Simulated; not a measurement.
# A spherical quantum dot from 38 to 43 electrons

Aim: add electrons one at a time to a hard-walled sphere of radius 1.47 bohr*, try the lowest free levels for each, keep the configuration of least energy, and see where shells close.

Program: a radial solver, version 2. Model: non-relativistic spin-polarised Kohn-Sham, LDA (Slater exchange, Perdew-Wang correlation), spherically averaged shells. All values are calculated.

### 1 What is given

| Quantity | Value |
| --- | --- |
| well | a hard-walled sphere of radius 1.47 bohr* |
| functional | LDA (Slater exchange, Perdew-Wang correlation) |
| levels | named by radial order: 1s, 1p, 1d, 2s, 1f and so on |
| units | effective atomic units, hartree* and bohr* |
| configuration carried in | 1s2 1p6 1d10 2s2 1f14 1g(up 3, down 0) (N = 37, energy 916.122544) |

### 2 Electron number 38

Trying: add 1g up. Settings of this run:

```ini
kind = hard wall
xc = PW
radius = 1.47  # bohr
z = 0  # e
electrons = 38
background = 0  # e
configuration = 1s2 1p6 1d10 2s2 1f14 1g(up 4, down 0)
```

The run is started by

```
$ python run_model.py task.json out
```

task.json names the series; the program runs every candidate in turn, and a move starts from the lowest state found so far. In the records, mag is the spin moment and err the last SCF error; their hartree and bohr are effective units.

From the run's result record (rounded, not every field):

```text
{
  "status": "converged",
  "energy_total [hartree]": 962.781507,
  "energy_kinetic [hartree]": 366.8339,
  "energy_external [hartree]": 0.0,
  "energy_hartree [hartree]": 643.0344,
  "energy_xc [hartree]": -47.08683,
  "energy_background [hartree]": 0.0,
  "orbitals [level, occupation, hartree, mean radius in bohr]": [
    ["1s up", 1, 36.6895, 0.934775],
    ["1p up", 3, 38.0921, 0.993303],
    ["1d up", 5, 40.3572, 1.03678],
    ["2s up", 1, 44.1322, 0.670815],
    ["1f up", 7, 43.3691, 1.07081],
    ["1g up", 4, 47.065, 1.09846],
    ["1s down", 1, 36.7727, 0.932243],
    ["1p down", 3, 38.185, 0.99199],
    ["1d down", 5, 40.4572, 1.03604],
    ["2s down", 1, 44.1706, 0.671796],
    ["1f down", 7, 43.4739, 1.07038]
  ],
  "r2_mean [bohr^2]": 1.097051,
  "mag [bohr magneton]": 4,
  "err": 1.2e-10
}
```

Trying: add 1g down. Changed: configuration = 1s2 1p6 1d10 2s2 1f14 1g(up 3, down 1).

Result:

```text
{
  "status": "converged",
  "energy_total [hartree]": 962.862552,
  "energy_kinetic [hartree]": 366.8354,
  "energy_external [hartree]": 0.0,
  "energy_hartree [hartree]": 643.0326,
  "energy_xc [hartree]": -47.00541,
  "energy_background [hartree]": 0.0,
  "orbitals [level, occupation, hartree, mean radius in bohr]": [
    ["1s up", 1, 36.7092, 0.934183],
    ["1p up", 3, 38.114, 0.992998],
    ["1d up", 5, 40.3808, 1.03661],
    ["2s up", 1, 44.1411, 0.671038],
    ["1f up", 7, 43.3938, 1.07071],
    ["1g up", 3, 47.0905, 1.09841],
    ["1s down", 1, 36.7507, 0.932921],
    ["1p down", 3, 38.1604, 0.992344],
    ["1d down", 5, 40.4307, 1.03624],
    ["2s down", 1, 44.1602, 0.671527],
    ["1f down", 7, 43.4461, 1.0705],
    ["1g down", 1, 47.1444, 1.09829]
  ],
  "r2_mean [bohr^2]": 1.097058,
  "mag [bohr magneton]": 2,
  "err": 6.7e-11
}
```

Trying: add 2p up. Changed: configuration = 1s2 1p6 1d10 2s2 1f14 2p(up 1, down 0) 1g(up 3, down 0).

Result:

```text
{
  "status": "converged",
  "energy_total [hartree]": 964.11656,
  "energy_kinetic [hartree]": 365.5217,
  "energy_external [hartree]": 0.0,
  "energy_hartree [hartree]": 645.4944,
  "energy_xc [hartree]": -46.8995,
  "energy_background [hartree]": 0.0,
  "orbitals [level, occupation, hartree, mean radius in bohr]": [
    ["1s up", 1, 36.7837, 0.940173],
    ["1p up", 3, 38.1653, 0.995944],
    ["1d up", 5, 40.4165, 1.03833],
    ["2s up", 1, 44.346, 0.671356],
    ["1f up", 7, 43.4182, 1.07182],
    ["2p up", 1, 48.5033, 0.7733],
    ["1g up", 3, 47.1065, 1.09916],
    ["1s down", 1, 36.8776, 0.940571],
    ["1p down", 3, 38.2575, 0.99598],
    ["1d down", 5, 40.5083, 1.03822],
    ["2s down", 1, 44.4612, 0.670994],
    ["1f down", 7, 43.5107, 1.07168]
  ],
  "r2_mean [bohr^2]": 1.086487,
  "mag [bohr magneton]": 4,
  "err": 9.8e-11
}
```

Trying: move 1g up to 1g down: the same state as a run above.

| candidate | configuration | above the lowest (hartree*) |
| --- | --- | --- |
| add 1g up | 1s2 1p6 1d10 2s2 1f14 1g(up 4, down 0) | lowest |
| add 1g down | 1s2 1p6 1d10 2s2 1f14 1g(up 3, down 1) | 0.0810 |
| add 2p up | 1s2 1p6 1d10 2s2 1f14 2p(up 1, down 0) 1g(up 3, down 0) | 1.34 |
| move 1g up to 1g down | 1s2 1p6 1d10 2s2 1f14 1g(up 3, down 1) | 0.0810 |

The series goes on from 1s2 1p6 1d10 2s2 1f14 1g(up 4, down 0).

### 3 39 electrons

Trying: add 1g up. Settings of this run:

```ini
kind = hard wall
xc = PW
radius = 1.47  # bohr
z = 0  # e
electrons = 39
background = 0  # e
configuration = 1s2 1p6 1d10 2s2 1f14 1g(up 5, down 0)
```

From the run's result record (rounded, not every field):

```text
{
  "status": "converged",
  "energy_total [hartree]": 1010.25261,
  "energy_kinetic [hartree]": 383.2586,
  "energy_external [hartree]": 0.0,
  "energy_hartree [hartree]": 675.7693,
  "energy_xc [hartree]": -48.77528,
  "energy_background [hartree]": 0.0,
  "orbitals [level, occupation, hartree, mean radius in bohr]": [
    ["1s up", 1, 37.5336, 0.93714],
    ["1p up", 3, 38.9276, 0.99494],
    ["1d up", 5, 41.1844, 1.03801],
    ["2s up", 1, 44.9903, 0.670106],
    ["1f up", 7, 44.1885, 1.07177],
    ["1g up", 5, 47.8773, 1.09925],
    ["1s down", 1, 37.6361, 0.93406],
    ["1p down", 3, 39.042, 0.993346],
    ["1d down", 5, 41.3073, 1.03712],
    ["2s down", 1, 45.0373, 0.671285],
    ["1f down", 7, 44.3173, 1.07126]
  ],
  "r2_mean [bohr^2]": 1.102568,
  "mag [bohr magneton]": 5,
  "err": 1.4e-10
}
```

Trying: add 1g down. Changed: configuration = 1s2 1p6 1d10 2s2 1f14 1g(up 4, down 1).

Result:

```text
{
  "status": "converged",
  "energy_total [hartree]": 1010.35869,
  "energy_kinetic [hartree]": 383.2604,
  "energy_external [hartree]": 0.0,
  "energy_hartree [hartree]": 675.767,
  "energy_xc [hartree]": -48.66872,
  "energy_background [hartree]": 0.0,
  "orbitals [level, occupation, hartree, mean radius in bohr]": [
    ["1s up", 1, 37.5528, 0.936576],
    ["1p up", 3, 38.9489, 0.994651],
    ["1d up", 5, 41.2072, 1.03785],
    ["2s up", 1, 44.9988, 0.670314],
    ["1f up", 7, 44.2124, 1.07168],
    ["1g up", 4, 47.9019, 1.0992],
    ["1s down", 1, 37.6141, 0.934734],
    ["1p down", 3, 39.0174, 0.993698],
    ["1d down", 5, 41.2808, 1.03732],
    ["2s down", 1, 45.0269, 0.671019],
    ["1f down", 7, 44.2895, 1.07138],
    ["1g down", 1, 47.9813, 1.09902]
  ],
  "r2_mean [bohr^2]": 1.102577,
  "mag [bohr magneton]": 3,
  "err": 8.9e-11
}
```

Trying: add 2p up. Changed: configuration = 1s2 1p6 1d10 2s2 1f14 2p(up 1, down 0) 1g(up 4, down 0).

Result:

```text
{
  "status": "converged",
  "energy_total [hartree]": 1011.62888,
  "energy_kinetic [hartree]": 381.9501,
  "energy_external [hartree]": 0.0,
  "energy_hartree [hartree]": 678.2514,
  "energy_xc [hartree]": -48.57257,
  "energy_background [hartree]": 0.0,
  "orbitals [level, occupation, hartree, mean radius in bohr]": [
    ["1s up", 1, 37.6269, 0.942511],
    ["1p up", 3, 39.0002, 0.997575],
    ["1d up", 5, 41.2431, 1.03956],
    ["2s up", 1, 45.2045, 0.670674],
    ["1f up", 7, 44.2371, 1.07278],
    ["2p up", 1, 49.3567, 0.773018],
    ["1g up", 4, 47.9182, 1.09994],
    ["1s down", 1, 37.7405, 0.942354],
    ["1p down", 3, 39.1141, 0.997322],
    ["1d down", 5, 41.3582, 1.03929],
    ["2s down", 1, 45.3285, 0.670517],
    ["1f down", 7, 44.354, 1.07255]
  ],
  "r2_mean [bohr^2]": 1.092246,
  "mag [bohr magneton]": 5,
  "err": 9.9e-11
}
```

Trying: move 1g up to 1g down: the same state as a run above.

| candidate | configuration | above the lowest (hartree*) |
| --- | --- | --- |
| add 1g up | 1s2 1p6 1d10 2s2 1f14 1g(up 5, down 0) | lowest |
| add 1g down | 1s2 1p6 1d10 2s2 1f14 1g(up 4, down 1) | 0.106 |
| add 2p up | 1s2 1p6 1d10 2s2 1f14 2p(up 1, down 0) 1g(up 4, down 0) | 1.38 |
| move 1g up to 1g down | 1s2 1p6 1d10 2s2 1f14 1g(up 4, down 1) | 0.106 |

Kept: 1s2 1p6 1d10 2s2 1f14 1g(up 5, down 0).

From the same record, its empty bound levels (hartree) and its density (bohr, e/bohr³):

```text
empty: [["2p up", 49.193], ["2d up", 54.098], ["3s up", 56.166], ["1h up", 52.211], ["2p down", 49.251], ["1g down", 48.01], ["2d down", 54.165], ["3s down", 56.223], ["1h down", 52.346]]
r: [0.042, 0.1152, 0.1883, 0.2615, 0.3346, 0.4078, 0.4809, 0.5541, 0.6272, 0.7004, 0.7736, 0.8467, 0.9199, 0.993, 1.066, 1.139, 1.212, 1.286, 1.359, 1.432]
n: [3.0, 2.905, 2.734, 2.511, 2.272, 2.065, 1.946, 1.974, 2.202, 2.657, 3.323, 4.119, 4.894, 5.43, 5.498, 4.942, 3.784, 2.268, 0.8979, 0.1062]
```

### 4 40 electrons

Trying: add 1g up. Settings of this run:

```ini
kind = hard wall
xc = PW
radius = 1.47  # bohr
z = 0  # e
electrons = 40
background = 0  # e
configuration = 1s2 1p6 1d10 2s2 1f14 1g(up 6, down 0)
```

From the run's result record (rounded, not every field):

```text
{
  "status": "converged",
  "energy_total [hartree]": 1058.53613,
  "energy_kinetic [hartree]": 399.7115,
  "energy_external [hartree]": 0.0,
  "energy_hartree [hartree]": 709.3147,
  "energy_xc [hartree]": -50.4901,
  "energy_background [hartree]": 0.0,
  "orbitals [level, occupation, hartree, mean radius in bohr]": [
    ["1s up", 1, 38.3774, 0.939464],
    ["1p up", 3, 39.763, 0.99655],
    ["1d up", 5, 42.0116, 1.03922],
    ["2s up", 1, 45.8482, 0.669415],
    ["1f up", 7, 45.0081, 1.07273],
    ["1g up", 6, 48.6898, 1.10002],
    ["1s down", 1, 38.4987, 0.935864],
    ["1p down", 3, 39.8982, 0.994691],
    ["1d down", 5, 42.1567, 1.03818],
    ["2s down", 1, 45.9034, 0.670777],
    ["1f down", 7, 45.1601, 1.07214]
  ],
  "r2_mean [bohr^2]": 1.107869,
  "mag [bohr magneton]": 6,
  "err": 1.6e-10
}
```

Trying: add 1g down. Changed: configuration = 1s2 1p6 1d10 2s2 1f14 1g(up 5, down 1).

Result:

```text
{
  "status": "converged",
  "energy_total [hartree]": 1058.66642,
  "energy_kinetic [hartree]": 399.7136,
  "energy_external [hartree]": 0.0,
  "energy_hartree [hartree]": 709.312,
  "energy_xc [hartree]": -50.35923,
  "energy_background [hartree]": 0.0,
  "orbitals [level, occupation, hartree, mean radius in bohr]": [
    ["1s up", 1, 38.396, 0.938924],
    ["1p up", 3, 39.7836, 0.996275],
    ["1d up", 5, 42.0337, 1.03907],
    ["2s up", 1, 45.8564, 0.669609],
    ["1f up", 7, 45.0312, 1.07264],
    ["1g up", 5, 48.7136, 1.09997],
    ["1s down", 1, 38.4767, 0.936534],
    ["1p down", 3, 39.8735, 0.995041],
    ["1d down", 5, 42.1302, 1.03838],
    ["2s down", 1, 45.893, 0.670513],
    ["1f down", 7, 45.1323, 1.07225],
    ["1g down", 1, 48.8177, 1.09975]
  ],
  "r2_mean [bohr^2]": 1.10788,
  "mag [bohr magneton]": 4,
  "err": 1.1e-10
}
```

Trying: add 2p up. Changed: configuration = 1s2 1p6 1d10 2s2 1f14 2p(up 1, down 0) 1g(up 5, down 0).

Result:

```text
{
  "status": "converged",
  "energy_total [hartree]": 1059.95312,
  "energy_kinetic [hartree]": 398.4067,
  "energy_external [hartree]": 0.0,
  "energy_hartree [hartree]": 711.8189,
  "energy_xc [hartree]": -50.27246,
  "energy_background [hartree]": 0.0,
  "orbitals [level, occupation, hartree, mean radius in bohr]": [
    ["1s up", 1, 38.4697, 0.944807],
    ["1p up", 3, 39.8349, 0.999179],
    ["1d up", 5, 42.0697, 1.04077],
    ["2s up", 1, 46.0628, 0.670011],
    ["1f up", 7, 45.0562, 1.07373],
    ["2p up", 1, 50.2099, 0.772744],
    ["1g up", 5, 48.7303, 1.10071],
    ["1s down", 1, 38.6025, 0.944123],
    ["1p down", 3, 39.97, 0.998652],
    ["1d down", 5, 42.2075, 1.04035],
    ["2s down", 1, 46.1952, 0.670042],
    ["1f down", 7, 45.1966, 1.07342]
  ],
  "r2_mean [bohr^2]": 1.097777,
  "mag [bohr magneton]": 6,
  "err": 1e-10
}
```

Trying: move 1g up to 1g down: the same state as a run above.

| candidate | configuration | above the lowest (hartree*) |
| --- | --- | --- |
| add 1g up | 1s2 1p6 1d10 2s2 1f14 1g(up 6, down 0) | lowest |
| add 1g down | 1s2 1p6 1d10 2s2 1f14 1g(up 5, down 1) | 0.130 |
| add 2p up | 1s2 1p6 1d10 2s2 1f14 2p(up 1, down 0) 1g(up 5, down 0) | 1.42 |
| move 1g up to 1g down | 1s2 1p6 1d10 2s2 1f14 1g(up 5, down 1) | 0.130 |

Kept: 1s2 1p6 1d10 2s2 1f14 1g(up 6, down 0).

(Continued in part 2 of 2.)
